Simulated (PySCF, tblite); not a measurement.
# C₄H₁₃B₂O₂P: geometry, infrared bands and NMR shifts

Aim: predict the infrared bands and NMR shifts of C₄H₁₃B₂O₂P (`CCCB(P)CB(O)O`).

Computed with tblite 0.8.0 and PySCF 2.14.0, with density-fitted response routines of our own, on a single molecule in the gas phase. Atoms count from 0, in the outputs and in this text.

## (1) The molecule as given

22 atoms, charge 0, multiplicity 1; geometry from: force field or distance geometry start.

Bonds of the start (Å): C0–C1 1.51, C1–C2 1.53, C2–B3 1.57, B3–P4 1.95, B3–C5 1.58, C5–B6 1.60, B6–O7 1.47, B6–O8 1.46, C0–H9 1.11, C0–H10 1.13, C0–H11 1.13, C1–H12 1.11, C1–H13 1.11, C2–H14 1.12, C2–H15 1.13, P4–H16 1.46, P4–H17 1.45, C5–H18 1.11, C5–H19 1.10, O7–H20 0.99, O8–H21 0.98.

## (2) Optimising the geometry with GFN2-xTB

The job: settings as JSON, then the geometry in Å.

```
{"job": {"kind": "relax", "xc": "GFN2-xTB", "basis": "xTB"}, "charge": 0, "multiplicity": 1}
C     -2.639900    -0.193000     0.974300
C     -2.084700     0.700000    -0.113700
C     -0.590600     0.950100     0.075300
B      0.147700    -0.436900     0.019200
P     -0.919000    -1.966100    -0.559000
C      1.693700    -0.569700    -0.289600
B      2.486100     0.799000    -0.022100
O      3.023700     0.960400     1.336200
O      3.338200     1.270800    -1.106400
H     -1.842700    -0.661000     1.587800
H     -3.390300     0.352400     1.617000
H     -3.228000    -1.056600     0.532800
H     -2.203100     0.167800    -1.078100
H     -2.655000     1.652800    -0.118400
H     -0.204100     1.682000    -0.679300
H     -0.479600     1.345500     1.130400
H     -1.046700    -1.839700    -2.009500
H     -0.238600    -3.184600    -0.155100
H      2.124200    -1.310700     0.423500
H      1.874300    -0.884300    -1.332700
H      3.999400     0.786000     1.290600
H      2.824600     1.455100    -1.924700
```

Run with:

```
> OMP_NUM_THREADS=1 python probes_run.py task.json out
```

This one command runs all jobs of the session in turn.

What it wrote:

```text
step      E/eV     max force
  0    -769.39364    3.759
  1    -770.04718    2.411
  2    -770.59266    1.978
  3    -770.79071    1.225
  4    -771.00605    1.017
  5    -771.07811    0.909
  6    -771.26391    0.757
  7    -771.33563    0.690
  8    -771.42011    0.797
  9    -771.49848    0.954
 10    -771.57804    0.685
 11    -771.64145    0.726
 12    -771.65241    1.643
 13    -771.71266    0.512
 14    -771.73154    0.355
 15    -771.75413    0.294
 16    -771.76216    0.235
 17    -771.77239    0.202
 18    -771.77958    0.215
 19    -771.78870    0.225
 20    -771.79709    0.236
 21    -771.80458    0.210
 22    -771.81002    0.175
 23    -771.81399    0.151
 24    -771.81719    0.120
 25    -771.82036    0.121
 26    -771.82415    0.164
 27    -771.82947    0.230
 28    -771.83685    0.269
 29    -771.84606    0.367
 30    -771.85617    0.348
 31    -771.86566    0.202
 32    -771.87329    0.181
 33    -771.88007    0.184
 34    -771.88665    0.233
 35    -771.89293    0.199
 36    -771.89900    0.178
 37    -771.90480    0.224
 38    -771.90885    0.381
 39    -771.91527    0.196
 40    -771.92085    0.148
 41    -771.92631    0.206
 42    -771.93064    0.216
 43    -771.93835    0.188
 44    -771.94612    0.207
 45    -771.95262    0.198
 46    -771.95668    0.180
 47    -771.95952    0.407
 48    -771.96460    0.227
 49    -771.96872    0.144
 50    -771.97510    0.185
 51    -771.97964    0.200
 52    -771.98474    0.147
 53    -771.98873    0.144
 54    -771.99297    0.138
 55    -771.99622    0.154
 56    -771.99825    0.120
 57    -771.99966    0.093
 58    -772.00109    0.110
 59    -772.00286    0.126
 60    -772.00466    0.089
 61    -772.00625    0.107
 62    -772.00791    0.108
 63    -772.01002    0.124
 64    -772.01234    0.132
 65    -772.01442    0.097
 66    -772.01620    0.114
 67    -772.01846    0.151
 68    -772.02193    0.198
 69    -772.02731    0.198
 70    -772.03196    0.151
 71    -772.03632    0.122
 72    -772.03940    0.156
 73    -772.04060    0.248
 74    -772.04535    0.177
 75    -772.04923    0.143
 76    -772.05580    0.176
 77    -772.06140    0.260
 78    -772.06833    0.237
 79    -772.07305    0.191
 80    -772.06088    0.516
 81    -772.07791    0.166
 82    -772.07966    0.114
 83    -772.08448    0.126
 84    -772.08617    0.128
 85    -772.09081    0.149
 86    -772.09289    0.115
 87    -772.09510    0.107
 88    -772.09710    0.100
 89    -772.09980    0.092
 90    -772.10137    0.089
 91    -772.10214    0.064
 92    -772.10267    0.047
 93    -772.10324    0.048
 94    -772.10431    0.044
 95    -772.10472    0.049
 96    -772.10533    0.045
 97    -772.10574    0.039
 98    -772.10611    0.031
 99    -772.10634    0.026
100    -772.10648    0.022
101    -772.10657    0.022
102    -772.10668    0.019
103    -772.10680    0.020
104    -772.10690    0.024
105    -772.10701    0.024
106    -772.10715    0.028
107    -772.10733    0.030
108    -772.10753    0.028
109    -772.10771    0.027
110    -772.10786    0.026
111    -772.10799    0.021
112    -772.10813    0.019
113    -772.10827    0.022
114    -772.10839    0.022
115    -772.10849    0.023
116    -772.10859    0.021
117    -772.10870    0.020
118    -772.10880    0.018
119    -772.10888    0.016
120    -772.10894    0.015
121    -772.10900    0.016
122    -772.10907    0.018
123    -772.10914    0.016
124    -772.10922    0.018
125    -772.10930    0.019
126    -772.10942    0.022
127    -772.10952    0.021
128    -772.10960    0.016
129    -772.10965    0.015
130    -772.10970    0.012
131    -772.10974    0.012
132    -772.10977    0.011
133    -772.10979    0.010
134    -772.10982    0.012
135    -772.10985    0.013
136    -772.10990    0.014
137    -772.10996    0.017
138    -772.11002    0.017
139    -772.11009    0.020
140    -772.11016    0.022
141    -772.11025    0.024
142    -772.11035    0.025
143    -772.11048    0.027
144    -772.11061    0.024
145    -772.11076    0.023
146    -772.11092    0.025
147    -772.11111    0.029
148    -772.11133    0.036
149    -772.11162    0.039
150    -772.11200    0.038
151    -772.11245    0.047
152    -772.11292    0.049
153    -772.11319    0.077
154    -772.11374    0.049
155    -772.11413    0.055
156    -772.11464    0.056
157    -772.11516    0.043
158    -772.11579    0.048
159    -772.11630    0.052
160    -772.11685    0.052
161    -772.11703    0.109
162    -772.11834    0.065
163    -772.11957    0.059
164    -772.12153    0.151
165    -772.12296    0.106
166    -772.12428    0.092
167    -772.12338    0.289
168    -772.12729    0.073
169    -772.12861    0.069
170    -772.13013    0.246
171    -772.13208    0.053
172    -772.13297    0.055
173    -772.13472    0.139
174    -772.13524    0.179
175    -772.13594    0.048
176    -772.13685    0.051
177    -772.13765    0.085
178    -772.13824    0.093
179    -772.13898    0.075
180    -772.14002    0.056
181    -772.14067    0.061
182    -772.14156    0.105
183    -772.14232    0.122
184    -772.14361    0.104
185    -772.14487    0.076
186    -772.14725    0.084
187    -772.14840    0.100
188    -772.15000    0.131
189    -772.15123    0.092
190    -772.15205    0.168
191    -772.15363    0.073
192    -772.15497    0.058
193    -772.15646    0.089
194    -772.15774    0.099
195    -772.15943    0.121
196    -772.16215    0.150
197    -772.16397    0.145
198    -772.16090    0.402
199    -772.16737    0.088
200    -772.16884    0.065
201    -772.17082    0.273
202    -772.17361    0.093
203    -772.17544    0.084
204    -772.17977    0.150
205    -772.18209    0.092
206    -772.18374    0.097
207    -772.18510    0.178
208    -772.18763    0.115
209    -772.18962    0.159
210    -772.19134    0.095
211    -772.19234    0.083
212    -772.19358    0.089
213    -772.19445    0.097
214    -772.19541    0.075
215    -772.19644    0.074
216    -772.19690    0.057
217    -772.19748    0.058
218    -772.19800    0.061
219    -772.19826    0.051
220    -772.19861    0.043
221    -772.19911    0.029
222    -772.19947    0.039
223    -772.19992    0.032
224    -772.20026    0.038
225    -772.20060    0.037
226    -772.20094    0.042
227    -772.20135    0.038
228    -772.20180    0.038
229    -772.20226    0.040
230    -772.20263    0.046
231    -772.20299    0.042
232    -772.20339    0.041
233    -772.20388    0.042
234    -772.20433    0.048
235    -772.20470    0.047
236    -772.20500    0.042
237    -772.20538    0.045
238    -772.20585    0.059
239    -772.20644    0.067
240    -772.20701    0.046
241    -772.20765    0.048
242    -772.20816    0.047
243    -772.20866    0.048
244    -772.20908    0.057
245    -772.20952    0.051
246    -772.20997    0.058
247    -772.21059    0.075
248    -772.21138    0.091
249    -772.21232    0.125
250    -772.21306    0.099
251    -772.21377    0.111
252    -772.21436    0.058
253    -772.21501    0.044
254    -772.21528    0.039
255    -772.21558    0.034
256    -772.21581    0.042
257    -772.21603    0.032
258    -772.21624    0.033
259    -772.21642    0.028
260    -772.21657    0.022
261    -772.21669    0.016
262    -772.21678    0.018
263    -772.21687    0.021
264    -772.21694    0.021
265    -772.21698    0.025
266    -772.21701    0.021
267    -772.21705    0.019
268    -772.21709    0.016
269    -772.21714    0.013
270    -772.21719    0.013
271    -772.21724    0.014
272    -772.21731    0.017
273    -772.21742    0.023
274    -772.21757    0.027
275    -772.21773    0.027
276    -772.21788    0.028
277    -772.21803    0.027
278    -772.21821    0.029
279    -772.21841    0.029
280    -772.21863    0.024
281    -772.21883    0.023
282    -772.21900    0.024
283    -772.21916    0.033
284    -772.21932    0.035
285    -772.21949    0.030
286    -772.21971    0.025
287    -772.21983    0.019
288    -772.21991    0.022
289    -772.22001    0.025
290    -772.22009    0.023
291    -772.22017    0.018
292    -772.22023    0.017
293    -772.22029    0.016
294    -772.22034    0.015
295    -772.22038    0.015
296    -772.22041    0.013
297    -772.22043    0.013
298    -772.22044    0.011
299    -772.22046    0.009
```

Run time: 4.2 s. Hardware: 1 thread of Arm Neoverse N1, shared host; peak memory 0.19 GiB.

Along the way: (not every step is listed)

```
step  energy from step 0 (eV)  largest force (eV/Å)
   0                   0.0000                3.7589
   1                  -0.6535                2.4111
   2                  -1.1990                1.9783
   3                  -1.3971                1.2245
   4                  -1.6124                1.0165
   5                  -1.6845                0.9093
   6                  -1.8703                0.7565
   7                  -1.9420                0.6903
   8                  -2.0265                0.7967
  36                  -2.5054                0.1784
  64                  -2.6187                0.1316
  92                  -2.7090                0.0470
 120                  -2.7153                0.0149
 148                  -2.7177                0.0356
 176                  -2.7432                0.0510
 204                  -2.7861                0.1496
 232                  -2.8098                0.0407
 260                  -2.8229                0.0224
 288                  -2.8263                0.0216
 294                  -2.8267                0.0145
 295                  -2.8267                0.0145
 296                  -2.8268                0.0129
 297                  -2.8268                0.0127
 298                  -2.8268                0.0108
 299                  -2.8268                0.0088
```

Distances of close pairs at the start and the end, largest changes first:

| bond | before (Å) | after (Å) | change (Å) |
| --- | --- | --- | --- |
| B6–O7 | 1.470 | 1.346 | -0.123 |
| B6–O8 | 1.458 | 1.361 | -0.096 |
| P4–H16 | 1.462 | 1.384 | -0.077 |
| P4–H17 | 1.453 | 1.387 | -0.066 |
| B3–P4 | 1.952 | 1.901 | -0.051 |
| C0–H11 | 1.134 | 1.088 | -0.046 |
| C0–H10 | 1.129 | 1.088 | -0.041 |
| C2–H15 | 1.132 | 1.092 | -0.040 |

The final coordinates are the input of the step that follows.

(Part 1 of 2 ends here.)
